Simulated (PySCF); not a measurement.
**C6H14O (tert-butyl ethyl ether): levels of theory compared**

Aim: a comparison of 5 runs (B3LYP/def2-SVP, BHLYP/def2-SVP, M06-L/def2-SVP, PBE0/def2-SVP, r2SCAN/def2-SVP) of C6H14O (tert-butyl ethyl ether). Input form: a Python script.

The results are computed with PySCF 2.14.0.

### 1 Starting point

C6H14O has 21 atoms, charge 0, and is taken as a singlet. As SMILES, `CCOC(C)(C)C`. The shape is that of a PBE0-D4/def2-TZVP optimisation. This is one conformer, not always the lowest.

Some bond lengths: C1–C2 1.509 Å, C2–O3 1.406 Å, O3–C4 1.427 Å, C4–C5 1.524 Å, C4–C6 1.519 Å, C4–C7 1.525 Å, C1–H8 1.092 Å, C1–H9 1.092 Å, C1–H10 1.092 Å, C2–H11 1.099 Å, C2–H12 1.099 Å, C5–H13 1.092 Å, C5–H14 1.092 Å, C5–H15 1.092 Å, C6–H16 1.092 Å, C6–H17 1.092 Å. Some angles: C1–C2–O3 107.7°, C2–O3–C4 117.9°, O3–C4–C5 111.2°, O3–C4–C6 103.7°, O3–C4–C7 111.0°, C5–C4–C6 110.0°, C5–C4–C7 110.7°, C6–C4–C7 110.0°, C1–C2–H11 109.9°, C1–C2–H12 109.9°.

### 2 The energy at B3LYP/def2-SVP (run 1)

input.py reads:

```python
# tert-butyl ethyl ether
from pyscf import gto, dft

system = gto.M(
    atom='''
C    1.101820  -2.082330  -1.674870
C    0.810650  -0.681610  -1.195040
O   -0.027380  -0.779620  -0.070950
C   -0.406550   0.428810   0.586600
C   -1.160560   1.357780  -0.357970
C   -1.327490  -0.039880   1.699970
C    0.808920   1.133810   1.178480
H    0.175500  -2.596210  -1.938950
H    1.600850  -2.659030  -0.893730
H    1.748110  -2.057510  -2.555210
H    1.749880  -0.169960  -0.944260
H    0.328230  -0.105290  -1.996240
H   -1.988200   0.825160  -0.831940
H   -0.512860   1.760560  -1.139420
H   -1.570140   2.204660   0.196890
H   -1.684570   0.806090   2.290700
H   -0.797330  -0.729390   2.359770
H   -2.188740  -0.563090   1.279980
H    1.472380   1.525790   0.404830
H    1.376450   0.443590   1.806560
H    0.491020   1.977660   1.794790
''',
    verbose=3,
    basis='def2-svp',
    max_memory=1860,
    charge=0,
)

mf = dft.RKS(system, xc='b3lyp')
mf.grids.level = 5
mf.conv_tol = 1e-10
mf.kernel()
if not mf.converged:
    mf = mf.newton().run(mf.mo_coeff, mf.mo_occ)

e_final = mf.e_tot
print('E = %.10f Eh' % e_final)
```

Launch:

```sh
$ OMP_NUM_THREADS=1 python input.py
```

The log of the run:

```text
converged SCF energy = -312.063466935529
E = -312.0634669355 Eh
```

It took 71 s on 1 thread of Intel Xeon at 2.70GHz, shared host; peak memory 1.4 GiB.

### 3 A single-point energy at BHLYP/def2-SVP (run 2)

input.py reads:

```python
from pyscf import gto, dft

system = gto.M(
    atom='''
C      2.082138    -3.935033    -3.165046
C      1.531906    -1.288056    -2.258298
O     -0.051741    -1.473268    -0.134076
C     -0.768268     0.810333     1.108513
C     -2.193141     2.565832    -0.676465
C     -2.508593    -0.075362     3.212478
C      1.528637     2.142590     2.227004
H      0.331647    -4.906126    -3.664084
H      3.025168    -5.024838    -1.688905
H      3.303449    -3.888130    -4.828647
H      3.306794    -0.321178    -1.784393
H      0.620265    -0.198969    -3.772347
H     -3.757153     1.559326    -1.572139
H     -0.969165     3.326976    -2.153192
H     -2.967135     4.166204     0.372068
H     -3.183376     1.523289     4.328796
H     -1.506735    -1.378347     4.459319
H     -4.136119    -1.064086     2.418812
H      2.782395     2.883325     0.765018
H      2.601114     0.838264     3.413904
H      0.927893     3.737236     3.391662
''',
    basis='def2-svp',
    max_memory=1860,
    verbose=3,
    unit='bohr',
)

myscf = dft.RKS(system, xc='bhandhlyp')
myscf.conv_tol = 1e-10
myscf.grids.level = 5
myscf.kernel()
if not myscf.converged:
    myscf = myscf.newton().run(myscf.mo_coeff, myscf.mo_occ)

e_final = myscf.e_tot
print('Final energy', e_final)
```

Launch:

```sh
$ OMP_NUM_THREADS=1 python input.py
```

The log of the run:

```text
converged SCF energy = -311.864499736865
Final energy -311.864499736865
```

It took 71 s on 1 thread of Intel Xeon at 2.70GHz, shared host; peak memory 1.4 GiB.

Runs 3 to 4 aren't shown in full; the table further down has their settings and results.

### 4 The energy at r2SCAN/def2-SVP (run 5)

input.py reads:

```python
from pyscf import gto, dft

mol = gto.M(
    atom='''
C        1.101820      -2.082330      -1.674870
C        0.810650      -0.681610      -1.195040
O       -0.027380      -0.779620      -0.070950
C       -0.406550       0.428810       0.586600
C       -1.160560       1.357780      -0.357970
C       -1.327490      -0.039880       1.699970
C        0.808920       1.133810       1.178480
H        0.175500      -2.596210      -1.938950
H        1.600850      -2.659030      -0.893730
H        1.748110      -2.057510      -2.555210
H        1.749880      -0.169960      -0.944260
H        0.328230      -0.105290      -1.996240
H       -1.988200       0.825160      -0.831940
H       -0.512860       1.760560      -1.139420
H       -1.570140       2.204660       0.196890
H       -1.684570       0.806090       2.290700
H       -0.797330      -0.729390       2.359770
H       -2.188740      -0.563090       1.279980
H        1.472380       1.525790       0.404830
H        1.376450       0.443590       1.806560
H        0.491020       1.977660       1.794790
''',
    basis='def2-svp',
    verbose=3,
    spin=0,
    max_memory=1860,
)

myscf = dft.RKS(mol)
myscf.xc = 'r2scan'
myscf.conv_tol = 1e-10
myscf.grids.level = 5
myscf.kernel()
if not myscf.converged:
    myscf = myscf.newton().run(myscf.mo_coeff, myscf.mo_occ)

etot = myscf.e_tot
print(f'total energy: {etot:.8f} hartree')
```

Launch:

```sh
$ OMP_NUM_THREADS=1 python input.py
```

The log of the run:

```text
converged SCF energy = -311.86560899198
total energy: -311.86560899 hartree
```

Run time: 2.3 min. Hardware: 1 thread of Intel Xeon at 2.70GHz, shared host; peak memory 1.5 GiB.

### 5 Overview of the runs

| run | level | energy (Eh) | dipole moment (D) | HOMO energy (eV) | LUMO energy (eV) | wall time |
| --- | --- | --- | --- | --- | --- | --- |
| 1 | B3LYP/def2-SVP | -312.063467 | 1.15 | -6.81 | 1.37 | 71 s |
| 2 | BHLYP/def2-SVP | -311.864500 | 1.25 | -8.63 | 2.40 | 71 s |
| 3 | M06-L/def2-SVP | -312.015738 | 1.10 | -5.79 | 1.72 | 2.1 min |
| 4 | PBE0/def2-SVP | -311.689163 | 1.17 | -7.07 | 1.71 | 61 s |
| 5 | r2SCAN/def2-SVP | -311.865609 | 1.12 | -5.80 | 1.51 | 2.3 min |

### 6 What came out

| quantity | value |
| --- | --- |
| run 5: total energy | -311.86561 Eh |
| run 5: dipole moment | 1.12 D |
| run 5: HOMO energy | -5.80 eV |
| run 5: LUMO energy | 1.51 eV |
| run 5: HOMO–LUMO gap | 7.31 eV |

**Reading.** The dipole moment (its size) runs from 1.10 D (M06-L/def2-SVP) to 1.25 D (BHLYP/def2-SVP). The HOMO–LUMO gap runs from 7.31 eV (r2SCAN/def2-SVP) to 11.03 eV (BHLYP/def2-SVP). Totals of different functionals can't be ranked against each other. All runs together took 7.7 min, the longest 2.3 min.
